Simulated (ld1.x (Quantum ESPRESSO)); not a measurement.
# Pseudopotential generation for iron: TM, PBEsol, part 2 of 2

Aim: build the potential from the settings below, then test how well it stands in for the atom: other configurations, scattering, ghost states and the plane-wave cutoff that it needs.

ld1.x (Quantum ESPRESSO) 7.5; PBEsol, non-relativistic. The steps go on from the part before.

### 3 Configuration tests

Contents of Fe.test.in:

```
 &input
   title='Fe', zed=26., rel=0, dft='PBESOL', iswitch=2,
   config='[Ar] 3d6 4s2 4p0'
 /
 &test
   file_pseudo='Fe.UPF', nconf=8,
   configts(1)='3p6 3d6 4s2 4p0',
   configts(2)='3p6 3d6 4s1 4p0',
   configts(3)='3p6 3d6 4s0 4p0',
   configts(4)='3p6 3d5 4s0 4p0',
   configts(5)='3p6 3d5 4s2 4p0',
   configts(6)='3p6 3d6 4s0 4p2',
   configts(7)='3p6 3d7 4s0 4p0',
   configts(8)='3p6 3d6 4s1 4p1'
 /
```

Run with:

```bash
$ ld1.x < Fe.test.in > Fe.test.out
```

Fe.test.out, the pseudopotential blocks, each with the warnings that came before it:

```text
     ---------------------- Testing the pseudopotential ----------------------

     Fe

     atomic number is 26.00   valence charge is 14.00
     dft =PBESOL   lsd =0 sic =0 latt =0  beta=0.20 tr2=1.0E-14
     mesh =1191 r(mesh) = 101.18024 xmin = -7.00 dx = 0.01250

     n l     nl             e AE (Ry)        e PS (Ry)    De AE-PS (Ry)
     2 1     3P   1( 6.00)       -4.37420       -4.37420       -0.00000
     3 2     3D   1( 6.00)       -0.57331       -0.57331       -0.00000
     1 0     4S   1( 2.00)       -0.38356       -0.38356       -0.00000
     3 1     4P   1( 0.00)       -0.09758       -0.09370       -0.00388

     eps = 3.6E-15  iter = 13

     Etot =   -2524.260265 Ry,   -1262.130132 Ha,  -34344.310526 eV
     Etotps =  -181.033560 Ry,     -90.516780 Ha,   -2463.087065 eV

     Ekin =     117.404964 Ry,      58.702482 Ha,    1597.375908 eV
     Encl =    -452.455811 Ry,    -226.227906 Ha,   -6155.974919 eV
     Ehrt =     152.215610 Ry,      76.107805 Ha,    2070.998872 eV
     Ecxc =     -26.613455 Ry,     -13.306728 Ha,    -362.094505 eV
     (Ecc =      -3.182169 Ry,      -1.591084 Ha,     -43.295613 eV)
     Epseu=      28.415133 Ry,      14.207566 Ha,     386.607579 eV

     ---------------------- End of pseudopotential test ----------------------

     ---------------------- Testing the pseudopotential ----------------------

     Fe

     atomic number is 26.00   valence charge is 14.00
     dft =PBESOL   lsd =0 sic =0 latt =0  beta=0.20 tr2=1.0E-14
     mesh =1191 r(mesh) = 101.18024 xmin = -7.00 dx = 0.01250

     n l     nl             e AE (Ry)        e PS (Ry)    De AE-PS (Ry)
     2 1     3P   1( 6.00)       -4.99817       -4.99240       -0.00578  !
     3 2     3D   1( 6.00)       -1.19080       -1.18725       -0.00355
     1 0     4S   1( 1.00)       -0.89327       -0.89407        0.00081
     3 1     4P   1( 0.00)       -0.53513       -0.52723       -0.00789  !

     eps = 2.3E-15  iter = 18

     Etot =   -2523.627135 Ry,   -1261.813567 Ha,  -34335.696350 eV
     Etotps =  -180.400168 Ry,     -90.200084 Ha,   -2454.469325 eV
     dEtot_ae =       0.633130 Ry
     dEtot_ps =       0.633392 Ry,   Delta E=      -0.000262 Ry

     Ekin =     118.054599 Ry,      59.027300 Ha,    1606.214648 eV
     Encl =    -444.172241 Ry,    -222.086121 Ha,   -6043.271211 eV
     Ehrt =     143.944674 Ry,      71.972337 Ha,    1958.467061 eV
     Ecxc =     -26.269353 Ry,     -13.134677 Ha,    -357.412756 eV
     (Ecc =      -3.182169 Ry,      -1.591084 Ha,     -43.295613 eV)
     Epseu=      28.042153 Ry,      14.021077 Ha,     381.532933 eV

     ---------------------- End of pseudopotential test ----------------------

     ---------------------- Testing the pseudopotential ----------------------

     Fe

     atomic number is 26.00   valence charge is 14.00
     dft =PBESOL   lsd =0 sic =0 latt =0  beta=0.20 tr2=1.0E-14
     mesh =1191 r(mesh) = 101.18024 xmin = -7.00 dx = 0.01250

     n l     nl             e AE (Ry)        e PS (Ry)    De AE-PS (Ry)
     2 1     3P   1( 6.00)       -5.72029       -5.70931       -0.01098  !
     3 2     3D   1( 6.00)       -1.90007       -1.89430       -0.00576  !
     1 0     4S   1( 0.00)       -1.45017       -1.45546        0.00529  !
     3 1     4P   1( 0.00)       -1.02935       -1.01828       -0.01106  !

     eps = 5.8E-15  iter = 14

     Etot =   -2522.458505 Ry,   -1261.229253 Ha,  -34319.796336 eV
     Etotps =  -179.229025 Ry,     -89.614513 Ha,   -2438.535116 eV
     dEtot_ae =       1.801760 Ry
     dEtot_ps =       1.804535 Ry,   Delta E=      -0.002775 Ry

     Ekin =     119.020114 Ry,      59.510057 Ha,    1619.351147 eV
     Encl =    -434.695829 Ry,    -217.347914 Ha,   -5914.338048 eV
     Ehrt =     135.007025 Ry,      67.503512 Ha,    1836.864149 eV
     Ecxc =     -25.926792 Ry,     -12.963396 Ha,    -352.751982 eV
     (Ecc =      -3.182169 Ry,      -1.591084 Ha,     -43.295613 eV)
     Epseu=      27.366457 Ry,      13.683229 Ha,     372.339618 eV

     ---------------------- End of pseudopotential test ----------------------

     Warning: n=1, l=0 expected 0 nodes, found 1
     ---------------------- Testing the pseudopotential ----------------------

     Fe

     atomic number is 26.00   valence charge is 14.00
     dft =PBESOL   lsd =0 sic =0 latt =0  beta=0.20 tr2=1.0E-14
     mesh =1191 r(mesh) = 101.18024 xmin = -7.00 dx = 0.01250

     n l     nl             e AE (Ry)        e PS (Ry)    De AE-PS (Ry)
     2 1     3P   1( 6.00)       -7.08042       -7.08162        0.00120
     3 2     3D   1( 5.00)       -3.19242       -3.19104       -0.00138
     1 0     4S   1( 0.00)       -2.25644       -2.25644        0.00000
     3 1     4P   1( 0.00)       -1.74737       -1.72742       -0.01995  !

     eps = 8.8E-15  iter = 14

     Etot =   -2519.930000 Ry,   -1259.965000 Ha,  -34285.394268 eV
     Etotps =  -176.704346 Ry,     -88.352173 Ha,   -2404.185099 eV
     dEtot_ae =       4.330265 Ry
     dEtot_ps =       4.329215 Ry,   Delta E=       0.001050 Ry

     Ekin =     113.848003 Ry,      56.924002 Ha,    1548.980993 eV
     Encl =    -413.411065 Ry,    -206.705532 Ha,   -5624.744080 eV
     Ehrt =     119.307498 Ry,      59.653749 Ha,    1623.261203 eV
     Ecxc =     -24.658433 Ry,     -12.329216 Ha,    -335.495071 eV
     (Ecc =      -3.182169 Ry,      -1.591084 Ha,     -43.295613 eV)
     Epseu=      28.209651 Ry,      14.104826 Ha,     383.811855 eV

     ---------------------- End of pseudopotential test ----------------------

     ---------------------- Testing the pseudopotential ----------------------

     Fe

     atomic number is 26.00   valence charge is 14.00
     dft =PBESOL   lsd =0 sic =0 latt =0  beta=0.20 tr2=1.0E-14
     mesh =1191 r(mesh) = 101.18024 xmin = -7.00 dx = 0.01250

     n l     nl             e AE (Ry)        e PS (Ry)    De AE-PS (Ry)
     2 1     3P   1( 6.00)       -5.47308       -5.47789        0.00481
     3 2     3D   1( 5.00)       -1.61186       -1.61003       -0.00184
     1 0     4S   1( 2.00)       -1.02398       -1.01861       -0.00538  !
     3 1     4P   1( 0.00)       -0.62568       -0.61332       -0.01236  !

     eps = 8.1E-15  iter = 21

     Etot =   -2523.190411 Ry,   -1261.595206 Ha,  -34329.754425 eV
     Etotps =  -179.963389 Ry,     -89.981695 Ha,   -2448.526646 eV
     dEtot_ae =       1.069854 Ry
     dEtot_ps =       1.070171 Ry,   Delta E=      -0.000317 Ry

     Ekin =     112.530121 Ry,      56.265061 Ha,    1531.050295 eV
     Encl =    -435.061719 Ry,    -217.530859 Ha,   -5919.316236 eV
     Ehrt =     138.349110 Ry,      69.174555 Ha,    1882.335530 eV
     Ecxc =     -25.560944 Ry,     -12.780472 Ha,    -347.774360 eV
     (Ecc =      -3.182169 Ry,      -1.591084 Ha,     -43.295613 eV)
     Epseu=      29.780043 Ry,      14.890021 Ha,     405.178126 eV

     ---------------------- End of pseudopotential test ----------------------

     ---------------------- Testing the pseudopotential ----------------------

     Fe

     atomic number is 26.00   valence charge is 14.00
     dft =PBESOL   lsd =0 sic =0 latt =0  beta=0.20 tr2=1.0E-14
     mesh =1191 r(mesh) = 101.18024 xmin = -7.00 dx = 0.01250

     n l     nl             e AE (Ry)        e PS (Ry)    De AE-PS (Ry)
     2 1     3P   1( 6.00)       -4.60810       -4.60933        0.00123
     3 2     3D   1( 6.00)       -0.79779       -0.80280        0.00502  !
     1 0     4S   1( 0.00)       -0.51883       -0.52696        0.00813  !
     3 1     4P   1( 2.00)       -0.20249       -0.20171       -0.00078

     eps = 6.8E-15  iter = 21

     Etot =   -2523.656246 Ry,   -1261.828123 Ha,  -34336.092426 eV
     Etotps =  -180.416950 Ry,     -90.208475 Ha,   -2454.697659 eV
     dEtot_ae =       0.604019 Ry
     dEtot_ps =       0.616610 Ry,   Delta E=      -0.012591 Ry

     Ekin =     119.136518 Ry,      59.568259 Ha,    1620.934905 eV
     Encl =    -449.958056 Ry,    -224.979028 Ha,   -6121.991229 eV
     Ehrt =     149.115399 Ry,      74.557699 Ha,    2028.818354 eV
     Ecxc =     -26.463812 Ry,     -13.231906 Ha,    -360.058506 eV
     (Ecc =      -3.182169 Ry,      -1.591084 Ha,     -43.295613 eV)
     Epseu=      27.753001 Ry,      13.876501 Ha,     377.598816 eV

     ---------------------- End of pseudopotential test ----------------------

     ---------------------- Testing the pseudopotential ----------------------

     Fe

     atomic number is 26.00   valence charge is 14.00
     dft =PBESOL   lsd =0 sic =0 latt =0  beta=0.20 tr2=1.0E-14
     mesh =1191 r(mesh) = 101.18024 xmin = -7.00 dx = 0.01250

     n l     nl             e AE (Ry)        e PS (Ry)    De AE-PS (Ry)
     2 1     3P   1( 6.00)       -4.60125       -4.58751       -0.01374  !
     3 2     3D   1( 7.00)       -0.84798       -0.84291       -0.00506  !
     1 0     4S   1( 0.00)       -0.76810       -0.77480        0.00670  !
     3 1     4P   1( 0.00)       -0.44545       -0.44162       -0.00383

     eps = 8.0E-15  iter = 14

     Etot =   -2523.809871 Ry,   -1261.904936 Ha,  -34338.182607 eV
     Etotps =  -180.574466 Ry,     -90.287233 Ha,   -2456.840765 eV
     dEtot_ae =       0.450394 Ry
     dEtot_ps =       0.459095 Ry,   Delta E=      -0.008701 Ry

     Ekin =     121.865696 Ry,      60.932848 Ha,    1658.067263 eV
     Encl =    -451.287314 Ry,    -225.643657 Ha,   -6140.076710 eV
     Ehrt =     148.820237 Ry,      74.410118 Ha,    2024.802475 eV
     Ecxc =     -26.858101 Ry,     -13.429050 Ha,    -365.423075 eV
     (Ecc =      -3.182169 Ry,      -1.591084 Ha,     -43.295613 eV)
     Epseu=      26.885016 Ry,      13.442508 Ha,     365.789282 eV

     ---------------------- End of pseudopotential test ----------------------

     ---------------------- Testing the pseudopotential ----------------------

     Fe

     atomic number is 26.00   valence charge is 14.00
     dft =PBESOL   lsd =0 sic =0 latt =0  beta=0.20 tr2=1.0E-14
     mesh =1191 r(mesh) = 101.18024 xmin = -7.00 dx = 0.01250

     n l     nl             e AE (Ry)        e PS (Ry)    De AE-PS (Ry)
     2 1     3P   1( 6.00)       -4.49873       -4.49926        0.00053
     3 2     3D   1( 6.00)       -0.69333       -0.69575        0.00242
     1 0     4S   1( 1.00)       -0.45863       -0.46273        0.00410
     3 1     4P   1( 1.00)       -0.15613       -0.15397       -0.00216

     eps = 6.4E-15  iter = 16

     Etot =   -2523.965815 Ry,   -1261.982907 Ha,  -34340.304326 eV
     Etotps =  -180.734071 Ry,     -90.367035 Ha,   -2459.012306 eV
     dEtot_ae =       0.294450 Ry
     dEtot_ps =       0.299489 Ry,   Delta E=      -0.005039 Ry

     Ekin =     118.214685 Ry,      59.107343 Ha,    1608.392731 eV
     Encl =    -451.078972 Ry,    -225.539486 Ha,   -6137.242065 eV
     Ehrt =     150.547550 Ry,      75.273775 Ha,    2048.303760 eV
     Ecxc =     -26.524714 Ry,     -13.262357 Ha,    -360.887124 eV
     (Ecc =      -3.182169 Ry,      -1.591084 Ha,     -43.295613 eV)
     Epseu=      28.107380 Ry,      14.053690 Ha,     382.420393 eV

     ---------------------- End of pseudopotential test ----------------------
```

Excitation and ionisation energies from 3p6 3d6 4s2 4p0, with the error of the potential. A star marks tests that logged a warning.

```tsv
valence configuration	charge	ΔE all-electron (eV)	error AE − PS (meV)
3p6 3d6 4s1 4p0	+1	8.614	-3.6
3p6 3d6 4s0 4p0	+2	24.514	-38
3p6 3d5 4s0 4p0 *	+3	58.916	+14
3p6 3d5 4s2 4p0	+1	14.556	-4.3
3p6 3d6 4s0 4p2	0	8.218	-171
3p6 3d7 4s0 4p0	+1	6.128	-118
3p6 3d6 4s1 4p1	0	4.006	-69
```

### 4 Logarithmic derivatives

Taken from the files of the generation run. The phase is arctan(r·u′/u) with u = r·R, unwrapped, with energies in Ry. A pole is an energy at which the radial function vanishes at the test radius. The pseudo phase is shifted by a multiple of π to meet the all-electron one at the reference energy. Levels narrower than the energy grid can be missing from the poles. The last column is the largest difference on the grid between −1 and +1 Ry.

| channel | radius (bohr) | reference (Ry) | poles AE | poles PS | window around the reference with phases within 0.05 rad (Ry) | largest difference near zero (rad) |
| --- | --- | --- | --- | --- | --- | --- |
| s | 2.71 | -0.38 | 1.26 | 1.10, 3.48 | below 1.5 | 0.016 |
| p | 2.71 | -4.37 | -4.36, 2.17 | -4.36, 2.26 | below 0.0 | 0.071 |
| d | 2.71 | -0.57 | -0.47, 3.79 | -0.47, 3.98 | below 1.2 | 0.013 |

Phases (rad) along the scan:

```csv
E (Ry),p AE,p PS,d AE,d PS
-6.00,1.413,1.413,1.422,1.422
-5.48,1.404,1.404,1.415,1.415
-4.96,1.393,1.393,1.408,1.408
-4.44,1.335,1.335,1.399,1.399
-3.92,-1.761,-1.761,1.388,1.388
-3.40,-1.781,-1.781,1.375,1.375
-2.88,-1.804,-1.803,1.358,1.358
-2.36,-1.833,-1.833,1.336,1.337
-1.84,-1.875,-1.874,1.304,1.305
-1.32,-1.943,-1.941,1.247,1.247
-0.80,-2.071,-2.066,0.992,0.993
-0.28,-2.403,-2.382,-1.764,-1.764
0.24,-3.458,-3.387,-1.948,-1.945
0.76,-4.290,-4.258,-2.182,-2.168
1.28,-4.545,-4.528,-2.842,-2.779
1.80,-4.660,-4.647,-3.978,-3.910
2.32,-4.731,-4.719,-4.410,-4.378
2.84,-4.789,-4.776,-4.573,-4.552
3.36,-4.847,-4.830,-4.661,-4.643
3.88,-4.919,-4.894,-4.722,-4.703
4.40,-5.035,-4.988,-4.774,-4.751
4.92,-5.300,-5.177,-4.828,-4.797
```

### 5 Plane-wave convergence, by spherical Bessel functions

A separate test, outside the generator: the pseudo-atom's Hamiltonian at the reference potential is diagonalised in spherical Bessel functions j_l(qr) that vanish at 20 bohr, with q² up to the cutoff.

All-electron valence levels (Ry): 4s -0.3836, 3p -4.3742, 4p -0.0976, 3d -0.5733. The lowest levels of each channel (Ry) by cutoff; the last column sums, over occupied levels, occupation times the distance from the level at 400 Ry. A positive value at high cutoff is not a bound level.

```csv
cutoff (Ry),s #1,s #2,p #1,p #2,d #1,f #1,Σ f·Δε (mRy)
8,-2.8614,-0.3799,-1.4988,-0.0131,0.0581,0.1112,21048.2
18,-11.9214,-0.3831,-3.2010,-0.0595,0.0572,0.1112,10823.0
30,-15.9541,-0.3835,-4.0998,-0.0845,0.0556,0.1112,5419.7
50,-18.5228,-0.3836,-4.3589,-0.0925,-0.0739,0.1112,3088.2
70,-19.0367,-0.3836,-4.3736,-0.0935,-0.3953,0.1112,1071.7
110,-19.1192,-0.3836,-4.3740,-0.0937,-0.5670,0.1112,39.0
140,-19.1209,-0.3836,-4.3742,-0.0937,-0.5730,0.1112,1.6
160,-19.1222,-0.3836,-4.3742,-0.0937,-0.5731,0.1112,1.3
200,-19.1232,-0.3836,-4.3742,-0.0937,-0.5732,0.1112,0.7
260,-19.1233,-0.3836,-4.3742,-0.0937,-0.5733,0.1112,0.1
400,-19.1234,-0.3836,-4.3742,-0.0937,-0.5733,0.1112,0.0
```

The sum stays within 10 mRy from 140 Ry and within 1 mRy from 200 Ry. The sum leaves out empty levels, which can need more. Ghost test: ghost state, bound below the all-electron valence or empty levels of the same l: s at -260.2 eV.

### 6 What came out

The summary covers parts 1 to 2.

| quantity | value |
| --- | --- |
| cutoffs for 10 and 1 mRy, occupied levels | 140 Ry and 200 Ry |
| bound ghosts | s at -260.19 eV |
| largest test error (AE − PS) | -171 meV, for 3p6 3d6 4s0 4p2 |
| largest phase difference near zero energy, channels read | 0.071 rad |

**Reading.** It has a bound ghost (s), a state that the atom doesn't have, and that rules the file out. By total energies transferability is poor: the largest error is 171 meV on 8.2 eV, for 3p6 3d6 4s0 4p2. It counts as very hard, with 140 Ry needed at the looser tolerance. The slowest occupied level is 3d: taken alone it needs 140 Ry to come within 1 mRy, against 70 Ry for 3p. Of the channels read, p scatters worst near zero energy, by up to 0.07 rad. These are tests on the free atom; a crystal test is still owed.

The run behind this took 1.2 s (wall time) on one thread (processor not recorded).
